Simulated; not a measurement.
# Ag started in the widest void in zincblende MgS, 65 atoms, charge +1, part 2 of 2

PAW. Earlier steps stand in the parts before.

## Step 5: HSE06 on the same atoms

The input, in.yaml:

```yaml
crystal:
  lattice:
    - [11.303065, 0.000000, 0.000000]
    - [0.000000, 11.303065, 0.000000]
    - [0.000000, 0.000000, 11.303065]
  atoms:
    - { symbol: Mg, position: [0.999140, 0.998764, 0.998831] }
    - { symbol: Mg, position: [0.002625, 0.002248, 0.499735] }
    - { symbol: Mg, position: [0.996997, 0.498850, 0.996494] }
    - { symbol: Mg, position: [0.998708, 0.499222, 0.500576] }
    - { symbol: Mg, position: [0.499223, 0.996622, 0.996494] }
    - { symbol: Mg, position: [0.499599, 0.998329, 0.500579] }
    - { symbol: Mg, position: [0.500056, 0.499678, 0.998750] }
    - { symbol: Mg, position: [0.512238, 0.511861, 0.522605] }
    - { symbol: Mg, position: [0.243635, 0.243257, 0.998916] }
    - { symbol: Mg, position: [0.253244, 0.252869, 0.496973] }
    - { symbol: Mg, position: [0.251250, 0.754793, 0.994912] }
    - { symbol: Mg, position: [0.243778, 0.750630, 0.506321] }
    - { symbol: Mg, position: [0.755168, 0.250877, 0.994913] }
    - { symbol: Mg, position: [0.751010, 0.243400, 0.506324] }
    - { symbol: Mg, position: [0.748176, 0.747798, 0.001927] }
    - { symbol: Mg, position: [0.755387, 0.755011, 0.498878] }
    - { symbol: Mg, position: [0.249520, 0.998312, 0.250324] }
    - { symbol: Mg, position: [0.250195, 0.002132, 0.747543] }
    - { symbol: Mg, position: [0.227707, 0.511408, 0.238330] }
    - { symbol: Mg, position: [0.249634, 0.499327, 0.751318] }
    - { symbol: Mg, position: [0.753539, 0.996636, 0.250805] }
    - { symbol: Mg, position: [0.751246, 0.998923, 0.750814] }
    - { symbol: Mg, position: [0.751530, 0.499907, 0.249957] }
    - { symbol: Mg, position: [0.753649, 0.498921, 0.753290] }
    - { symbol: Mg, position: [0.998692, 0.249146, 0.250325] }
    - { symbol: Mg, position: [0.002506, 0.249819, 0.747546] }
    - { symbol: Mg, position: [0.997010, 0.753163, 0.250806] }
    - { symbol: Mg, position: [0.999300, 0.750870, 0.750813] }
    - { symbol: Mg, position: [0.511789, 0.227320, 0.238346] }
    - { symbol: Mg, position: [0.499701, 0.249259, 0.751314] }
    - { symbol: Mg, position: [0.500282, 0.751151, 0.249957] }
    - { symbol: Mg, position: [0.499297, 0.753274, 0.753293] }
    - { symbol: S, position: [0.122366, 0.121990, 0.127433] }
    - { symbol: S, position: [0.129154, 0.128780, 0.621088] }
    - { symbol: S, position: [0.116345, 0.635358, 0.114368] }
    - { symbol: S, position: [0.122450, 0.622244, 0.627706] }
    - { symbol: S, position: [0.635733, 0.115971, 0.114368] }
    - { symbol: S, position: [0.622621, 0.122073, 0.627707] }
    - { symbol: S, position: [0.622502, 0.622124, 0.127640] }
    - { symbol: S, position: [0.636223, 0.635850, 0.634235] }
    - { symbol: S, position: [0.371617, 0.371244, 0.122422] }
    - { symbol: S, position: [0.378078, 0.377705, 0.624660] }
    - { symbol: S, position: [0.375327, 0.874957, 0.125129] }
    - { symbol: S, position: [0.374402, 0.874041, 0.625039] }
    - { symbol: S, position: [0.875335, 0.374950, 0.125129] }
    - { symbol: S, position: [0.874419, 0.374026, 0.625040] }
    - { symbol: S, position: [0.874348, 0.873974, 0.123488] }
    - { symbol: S, position: [0.878582, 0.878206, 0.624799] }
    - { symbol: S, position: [0.377784, 0.124999, 0.372320] }
    - { symbol: S, position: [0.374443, 0.124857, 0.875606] }
    - { symbol: S, position: [0.372228, 0.627496, 0.378652] }
    - { symbol: S, position: [0.375307, 0.624624, 0.874907] }
    - { symbol: S, position: [0.874452, 0.124883, 0.375740] }
    - { symbol: S, position: [0.878379, 0.125059, 0.871824] }
    - { symbol: S, position: [0.875432, 0.624684, 0.374996] }
    - { symbol: S, position: [0.874496, 0.626484, 0.875860] }
    - { symbol: S, position: [0.125382, 0.377410, 0.372319] }
    - { symbol: S, position: [0.125233, 0.374067, 0.875608] }
    - { symbol: S, position: [0.125257, 0.874074, 0.375741] }
    - { symbol: S, position: [0.125434, 0.878006, 0.871822] }
    - { symbol: S, position: [0.627877, 0.371855, 0.378657] }
    - { symbol: S, position: [0.624999, 0.374930, 0.874904] }
    - { symbol: S, position: [0.625059, 0.875056, 0.374995] }
    - { symbol: S, position: [0.626861, 0.874121, 0.875864] }
    - { symbol: Ag, position: [0.421106, 0.420721, 0.329114] }
  symmetry: { detect: false }
kpoints:
  mp_grid: { grid: [1, 1, 1], shift: [0.25, 0.25, 0.25] }
hamiltonian:
  xc: hse06
total_charge: 1
scf:
  occupations: { method: fermi_dirac, width: 0.01 }
output:
  forces: true
  eigenvalues: true
  populations: true
  charged_corrections: { epsilon: 8 }
  eigenstates: { kpoints: [[0.25, 0.25, 0.25]], e_range: [-6.0, 6.0], localisation: true }
```

On the command line:

```sh
$ dft run in.yaml --threads 8 --pin off --max-ram 118750MiB --runs-dir r --events-out ev --progress --plain --backend cuda --devices 0,
```

Only the run's report was kept, not its log:

```
                   item             value
            plane waves             28257
               k points                 1
                  bands               330
              electrons               530
         SCF iterations                17
   outer exchange loops                 2
       free energy (eV)       -98148.2811
E at zero smearing (eV)       -98148.2811
      Fermi energy (eV)             5.050
   largest force (eV/Å)  0.134 on atom 61
     monopole term (eV)             0.226
```

Run time: 32 s. Hardware: 1 × NVIDIA GB300 Max-Q with 8 threads of Arm Neoverse-V2, shared host; peak host memory 4.2 GiB.

At the single k point (¼, ¼, ¼) the filled levels end at 2.713 eV and the empty ones begin at 7.388 eV, a spacing of 4.67 eV.

Frontier states and how far they spread:

```
level (eV)  spin  filling  atoms sharing it  main element  its share  largest atom
     -0.26  both     2.00              23.8             S       0.82    S54 (0.10)
     -0.23  both     2.00              31.7             S       0.83             –
     -0.20  both     2.00              34.2             S       0.85             –
     -0.15  both     2.00              24.4             S       0.79             –
     -0.12  both     2.00              31.0             S       0.83             –
     -0.06  both     2.00              39.9             S       0.84             –
      0.00  both     2.00              25.5             S       0.81             –
      4.67  both     0.00              13.0             S       0.40   Ag65 (0.24)
```

## Step 6: Summary of results

What follows sums up all 2 parts.

```
                   level         time  top filled to lowest empty (eV)
      PBEsol, relaxation  5.9 s (GPU)                             3.35
                   HSE06   30 s (GPU)                             4.61
HSE06, at the band's top   32 s (GPU)                             4.67
```

```
                   quantity                             value
                 relaxation  4 recorded steps, 1.22 eV gained
              largest shift                     0.25 Å (Mg19)
barrier forwards, backwards                     0.15, 0.58 eV
                       jump                      Ag by 2.44 Å
            band iterations                                 4
    top less start by HSE06                           0.18 eV
```

**What this shows.** The relaxation lowers the energy by 1.22 eV; the largest shift is 0.25 Å (Mg19). The PBEsol barrier is 0.15 eV forwards and 0.58 eV back, about 6 times kT at 300 K, without charge corrections. The cell's size and k points aren't converged for it. The top is a first-order saddle. On the same two geometries HSE06 gives 0.18 eV. At the same k points, PBEsol gives a spacing 1.27 eV smaller than the 4.61 eV of HSE06. In a defect cell this spacing can involve defect levels, so it need not be the gap.
